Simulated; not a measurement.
# C2H8AlAs: the cost of one run

Program: the Python package of the program. Level of theory: PBE/def2-SVP. These are calculated values, not measurements.

### 1 Starting point

Bond lengths: C1–C2 1.484 Å, C2–As3 1.944 Å, As3–Al4 2.413 Å, C1–H5 1.104 Å, C1–H6 1.112 Å, C1–H7 1.151 Å, C2–H8 1.068 Å, C2–H9 1.064 Å, As3–H10 1.553 Å, Al4–H11 1.548 Å, Al4–H12 1.642 Å. Angles (14 of 18 angles, heavy atoms first): C1–C2–As3 108.2°, C2–As3–Al4 95.7°, C1–C2–H8 110.4°, C1–C2–H9 109.7°, As3–C2–H8 108.4°, As3–C2–H9 109.7°, C2–C1–H5 113.3°, C2–C1–H6 113.8°, C2–C1–H7 109.2°, C2–As3–H10 94.6°, Al4–As3–H10 92.4°, As3–Al4–H11 124.4°, As3–Al4–H12 117.0°, H8–C2–H9 110.4°.

The script holds or builds the structure itself.

### 2 The code

Input file opt_c2h8alas.py:

```python
# -*- coding: utf-8 -*-
'''Geometry optimisation of C2H8AlAs.'''

import dft
import numpy as np

geometry_ang = [
    ('C', [-0.3852, 1.9169, 0.1675]),
    ('C', [-0.5276, 0.4457, 0.0388]),
    ('As', [1.0753, -0.3842, 0.7609]),
    ('Al', [0.5699, -2.608, -0.0266]),
    ('H', [0.4431, 2.3291, -0.4345]),
    ('H', [-0.3285, 2.2724, 1.2199]),
    ('H', [-1.3292, 2.4258, -0.2512]),
    ('H', [-1.3673, 0.102, 0.6015]),
    ('H', [-0.6362, 0.1836, -0.9863]),
    ('H', [1.9495, -0.0703, -0.4835]),
    ('H', [1.5764, -3.7845, -0.0277]),
    ('H', [-0.9633, -2.8837, -0.5447]),
]
c2h8alas = dft.Crystal.molecule()
for symbol, xyz in geometry_ang:
    c2h8alas = c2h8alas.atom(symbol, xyz)

model = c2h8alas.calculation()
model = model.basis(gaussian='def2-SVP')
model = model.functional('PBE')
symbols = [site.symbol for site in c2h8alas.cartesian_sites]
start = np.array([site.position_ang for site in c2h8alas.cartesian_sites], dtype=float)
def progress(event):
    if event['event'] == 'relax_step':
        row = event['data']
        print(f'step {row["step"]:3d}  E = {row["lagrangian_ev"]:.6f} eV  largest force component {row["allowed_force_max_ev_ang"]:.4f} eV/A')


rep = model.relax(force_tolerance=0.005).session().plan().execute(on_event=progress).report
end = np.array(rep['positions_ang'])

print(f'E = {rep["free_energy_ev"]:.6f} eV = {rep["free_energy_ev"] / 27.211386246:.7f} Ha')
print('converged:', rep['converged'], ' doubts:', rep['published_state_doubts'] or 'none')

print('final positions (A) and the move of each atom')
for symbol, xyz, old in zip(symbols, end, start):
    print(f'{symbol:2s} {xyz[0]:10.5f} {xyz[1]:10.5f} {xyz[2]:10.5f}   {np.linalg.norm(xyz - old):7.4f}')
```

### 3 What the engine is handed

The engine receives this input:

```yaml
crystal:
  periodic: [false, false, false]
  atoms:
    - { symbol: C, position_ang: [-0.3852, 1.9169, 0.1675] }
    - { symbol: C, position_ang: [-0.5276, 0.4457, 0.0388] }
    - { symbol: As, position_ang: [1.0753, -0.3842, 0.7609] }
    - { symbol: Al, position_ang: [0.5699, -2.608, -0.0266] }
    - { symbol: H, position_ang: [0.4431, 2.3291, -0.4345] }
    - { symbol: H, position_ang: [-0.3285, 2.2724, 1.2199] }
    - { symbol: H, position_ang: [-1.3292, 2.4258, -0.2512] }
    - { symbol: H, position_ang: [-1.3673, 0.102, 0.6015] }
    - { symbol: H, position_ang: [-0.6362, 0.1836, -0.9863] }
    - { symbol: H, position_ang: [1.9495, -0.0703, -0.4835] }
    - { symbol: H, position_ang: [1.5764, -3.7845, -0.0277] }
    - { symbol: H, position_ang: [-0.9633, -2.8837, -0.5447] }
basis:
  gaussian:
    orbitals: def2-SVP
hamiltonian:
  xc: pbe
relax:
  f_tol: 0.005
```

### 4 Running it

Run with:

```console
$ python opt_c2h8alas.py
```

What time and memory should one allow on 1 thread of Intel Xeon Platinum 8488C (Sapphire Rapids), shared host?

About 44 s, with a peak of 0.24 GiB.
